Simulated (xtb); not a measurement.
**One shape, several levels: CH7BrOSi2 (SMILES C[SiH2]O[SiH2]Br)**

We compute a comparison of 3 runs (GFN2-xTB, GFN0-xTB, GFN1-xTB) of CH7BrOSi2. 

Program for the calculation: xtb 6.7.1.

16 further runs of the same task are left out: 1 that didn't finish, 15 set aside as unsound or not needed.

### 1 The structure to begin with

CH7BrOSi2: 12 atoms, total charge 0, spin state singlet. SMILES: `C[SiH2]O[SiH2]Br`. The Si4–Br5 distance was set to 2.864 Å, away from the relaxed value.

Bond lengths: C1–Si2 1.890 Å, Si2–O3 1.637 Å, O3–Si4 1.601 Å, C1–H6 1.085 Å, C1–H7 1.087 Å, C1–H8 1.087 Å, Si2–H9 1.462 Å, Si2–H10 1.461 Å, Si4–H11 1.449 Å, Si4–H12 1.450 Å. Some angles: C1–Si2–O3 106.1°, Si2–O3–Si4 156.2°, C1–Si2–H9 113.4°, C1–Si2–H10 112.7°, O3–Si2–H9 104.4°, O3–Si2–H10 107.0°, Si2–C1–H6 110.1°, Si2–C1–H7 111.6°, Si2–C1–H8 111.9°, O3–Si4–H11 108.4°. A long bond or contact: Si4–Br5 2.864 Å.

### 2 Energy and forces at GFN2-xTB (run 1)

mol.xyz reads:

```xyz
12

C     -1.29670300     0.73980100     2.11274800
Si    -0.03775300     0.83930100     0.70650800
O      0.43952700    -0.69935900     0.41577800
Si     0.94075700    -1.93583900    -0.46974200
Br     1.20727000    -1.03412000    -3.17499000
H     -1.67537300     1.72948100     2.34565800
H     -0.85420300     0.33457100     3.01912800
H     -2.14576300     0.11260100     1.85350800
H      1.19229700     1.53786100     1.07760800
H     -0.61766300     1.34797100    -0.53480200
H      2.26657700    -2.31179900    -0.02233200
H     -0.09550300    -2.94942900    -0.46191200
```

Started as:

```console
$ xtb mol.xyz --grad -u 0 --gfn 2 --json > out.txt
```

The program printed:

```text
* xtb version 6.7.1
[...]
          :  # basis functions                  45          :
[...]
          :  # electrons                        32          :
[...]
          :  Hamiltonian                  GFN2-xTB          :
[...]
          :  net charge                          0          :
          :  unpaired electrons                  0          :
[...]
   *** convergence criteria satisfied after 15 iterations ***
[...]
         ::                     SUMMARY                     ::
         :::::::::::::::::::::::::::::::::::::::::::::::::::::
         :: total energy             -17.440965197063 Eh    ::
         :: gradient norm              0.051156972225 Eh/a0 ::
         :: HOMO-LUMO gap              2.452929151752 eV    ::
         ::.................................................::
         :: SCC energy               -17.574242504345 Eh    ::
         :: -> isotropic ES            0.072210085837 Eh    ::
         :: -> anisotropic ES          0.000709866156 Eh    ::
         :: -> anisotropic XC          0.002177852677 Eh    ::
         :: -> dispersion             -0.008293678929 Eh    ::
         :: repulsion energy           0.133277307281 Eh    ::
         :: add. restraining           0.000000000000 Eh    ::
         :: total charge               0.000000000000 e     ::
         :::::::::::::::::::::::::::::::::::::::::::::::::::::
[...]
        16        2.0000           -0.3638989              -9.9022 (HOMO)
        17                         -0.2737555              -7.4493 (LUMO)
[...]
     #   Z          covCN         q      C6AA      α(0)
     1   6 C        3.651    -0.206    24.951     7.174
     2  14 Si       3.547     0.539    98.135    19.086
     3   8 O        1.540    -0.419    21.297     6.226
     4  14 Si       3.146     0.574   147.306    25.902
     5  35 Br       0.468    -0.436   188.421    22.097
     6   1 H        0.925     0.030     2.593     2.518
     7   1 H        0.925     0.044     2.396     2.420
     8   1 H        0.925     0.047     2.361     2.403
     9   1 H        0.919    -0.069     4.596     3.353
    10   1 H        0.919    -0.064     4.455     3.301
    11   1 H        0.922    -0.020     3.440     2.900
    12   1 H        0.922    -0.019     3.418     2.891
[...]
          | TOTAL ENERGY              -17.440965197063 Eh   |
          | GRADIENT NORM               0.051156972225 Eh/α |
          | HOMO-LUMO GAP               2.452929151752 eV   |
           -------------------------------------------------
[...]
```

Standard error:

```text
normal termination of xtb
```

Run time: 0.047 s. Hardware: 1 thread of Intel Xeon Platinum 8488C (Sapphire Rapids), shared host.

### 3 Energy and forces at GFN0-xTB (run 2)

input.inp reads:

```
$chrg 0
$spin 0
$end
```

coord reads:

```
$coord
     -2.450413534981      1.398021276724      3.992515090351  c
     -0.071342830383      1.586049026125      1.335106624857  si
      0.830585654378     -1.321596972792      0.785706548645  o
      1.777773079825     -3.658205531369     -0.887683729234  si
      2.281409658477     -1.954203579998     -5.999861548426  br
     -3.165996126593      3.268245427744      4.432651202037  h
     -1.614209724834      0.632247559242      5.705325055189  h
     -4.054904398355      0.212785051359      3.502622489803  h
      2.253114789213      2.906136107743      2.036383989706  h
     -1.167213907315      2.547296013938     -1.010629310902  h
      4.283209770376     -4.368666965184     -0.042201363815  h
     -0.180474514080     -5.573613034029     -0.872887173678  h
$end
```

Started as:

```console
$ xtb coord --grad --gfn 0 --json -I input.inp --parallel 1 | tee out.txt
```

The program printed:

```text
* xtb version 6.7.1
[...]
          :  # basis functions                  52          :
[...]
          :  # electrons                        32          :
[...]
 Zeroth order Hamiltonian       ...        0 min,  0.000 sec (  9.199%)
[...]
         ::                     SUMMARY                     ::
         :::::::::::::::::::::::::::::::::::::::::::::::::::::
         :: total energy             -16.614491591128 Eh    ::
         :: gradient norm              0.032440921033 Eh/a0 ::
         :: HOMO-LUMO gap              3.488102323115 eV    ::
         ::.................................................::
         :: H0 energy                -16.593233277798 Eh    ::
         :: repulsion energy           0.147105280545 Eh    ::
         :: electrostat energy        -0.164893243078 Eh    ::
         :: -> Gsolv                   0.000000000000 Eh    ::
         ::    -> Gsasa                0.000000000000 Eh    ::
         ::    -> Gshift               0.000000000000 Eh    ::
         :: dispersion energy         -0.003470350796 Eh    ::
         :: short-range corr.         -0.000000000000 Eh    ::
         :: add. restraining           0.000000000000 Eh    ::
         :: total charge              -0.000000000000 e     ::
         :::::::::::::::::::::::::::::::::::::::::::::::::::::
[...]
        16        2.0000           -0.4234209             -11.5219 (HOMO)
        17                         -0.2952355              -8.0338 (LUMO)
[...]
     #   Z          covCN         q      C6AA      α(0)
     1   6 c        3.651    -0.671    42.554     9.472
     2  14 si       3.547     0.675   133.113    21.452
     3   8 o        1.540    -0.671    26.820     6.999
     4  14 si       3.146     0.646   173.501    27.307
     5  35 br       0.468    -0.296   182.213    21.737
     6   1 h        0.925     0.181     1.199     1.712
     7   1 h        0.925     0.206     1.067     1.615
     8   1 h        0.925     0.207     1.062     1.612
     9   1 h        0.919    -0.070     4.622     3.362
    10   1 h        0.919    -0.068     4.567     3.343
    11   1 h        0.922    -0.070     4.607     3.357
    12   1 h        0.922    -0.071     4.633     3.366
[...]
          | TOTAL ENERGY              -16.614491591128 Eh   |
          | GRADIENT NORM               0.032440921033 Eh/α |
          | HOMO-LUMO GAP               3.488102323115 eV   |
           -------------------------------------------------
[...]
```

Standard error:

```text
normal termination of xtb
```

It took 0.043 s on 1 thread of Intel Xeon Platinum 8488C (Sapphire Rapids), shared host.

### 4 Energy and gradient at GFN1-xTB (run 3)

input.inp is that of step 3.

mol.xyz is that of step 2.

Started as:

```console
$ xtb --gfn1 --grad -I input.inp -- mol.xyz > out.txt
```

The program printed:

```text
* xtb version 6.7.1
[...]
          :  # basis functions                  52          :
[...]
          :  # electrons                        32          :
[...]
          :  Hamiltonian                  GFN1-xTB          :
[...]
          :  net charge                          0          :
          :  unpaired electrons                  0          :
[...]
   *** convergence criteria satisfied after 12 iterations ***
[...]
         ::                     SUMMARY                     ::
         :::::::::::::::::::::::::::::::::::::::::::::::::::::
         :: total energy             -18.345648324979 Eh    ::
         :: gradient norm              0.102398251040 Eh/a0 ::
         :: HOMO-LUMO gap              3.400602948426 eV    ::
         ::.................................................::
         :: SCC energy               -18.477936588224 Eh    ::
         :: -> electrostatic           0.035528134328 Eh    ::
         :: repulsion energy           0.136923119747 Eh    ::
         :: dispersion energy         -0.004634856494 Eh    ::
         :: halogen bond corr.        -0.000000000008 Eh    ::
         :: add. restraining           0.000000000000 Eh    ::
         :: total charge               0.000000000000 e     ::
         :::::::::::::::::::::::::::::::::::::::::::::::::::::
[...]
        16        2.0000           -0.3666868              -9.9781 (HOMO)
        17                         -0.2417169              -6.5775 (LUMO)
[...]
     #   Z sym  total        # sym  WBO       # sym  WBO       # sym  WBO
 ---------------------------------------------------------------------------
     1   6 C    3.948 --     2 Si   1.064     6 H    0.946     8 H    0.938
                             7 H    0.937
     2  14 Si   4.384 --     3 O    1.199     1 C    1.064     9 H    0.935
                            10 H    0.935
     3   8 O    2.578 --     4 Si   1.317     2 Si   1.199
     4  14 Si   4.302 --     3 O    1.317     5 Br   1.051    12 H    0.917
                            11 H    0.917
     5  35 Br   1.147 --     4 Si   1.051
     6   1 H    0.997 --     1 C    0.946
     7   1 H    0.998 --     1 C    0.937
     8   1 H    0.998 --     1 C    0.938
     9   1 H    0.992 --     2 Si   0.935
    10   1 H    0.992 --     2 Si   0.935
[...]
          | TOTAL ENERGY              -18.345648324979 Eh   |
          | GRADIENT NORM               0.102398251040 Eh/α |
          | HOMO-LUMO GAP               3.400602948426 eV   |
           -------------------------------------------------
[...]
```

Standard error:

```text
normal termination of xtb
```

It took 0.059 s on 1 thread of Intel Xeon Platinum 8488C (Sapphire Rapids), shared host.

### 5 All runs side by side

| run | level | energy (Eh) | dipole moment (D) | HOMO energy (eV) | LUMO energy (eV) | wall time |
| --- | --- | --- | --- | --- | --- | --- |
| 1 | GFN2-xTB | -17.440965 | 6.69 | -9.90 | -7.45 | 0.047 s |
| 2 | GFN0-xTB | -16.614492 | 8.65 | -11.52 | -8.03 | 0.043 s |
| 3 | GFN1-xTB | -18.345648 | 4.17 | -9.98 | -6.58 | 0.059 s |

### 6 Outcome

| quantity | value |
| --- | --- |
| run 3: total energy | -18.34565 Eh |
| run 3: dipole moment | 4.17 D |
| run 3: HOMO energy | -9.98 eV |
| run 3: LUMO energy | -6.58 eV |
| run 3: HOMO–LUMO gap | 3.40 eV |
| run 3: dispersion energy | -12.17 kJ/mol |
| run 3: largest force on an atom | 3.634 eV/Å |

**Reading.** The dipole moment (its size) runs from 4.17 D (GFN1-xTB) to 8.65 D (GFN0-xTB). The HOMO–LUMO gap runs from 2.45 eV (GFN2-xTB) to 3.49 eV (GFN0-xTB). Force-field and semi-empirical energies have zeros of their own, so their totals don't compare. All runs together took 0.15 s, the longest 0.059 s.
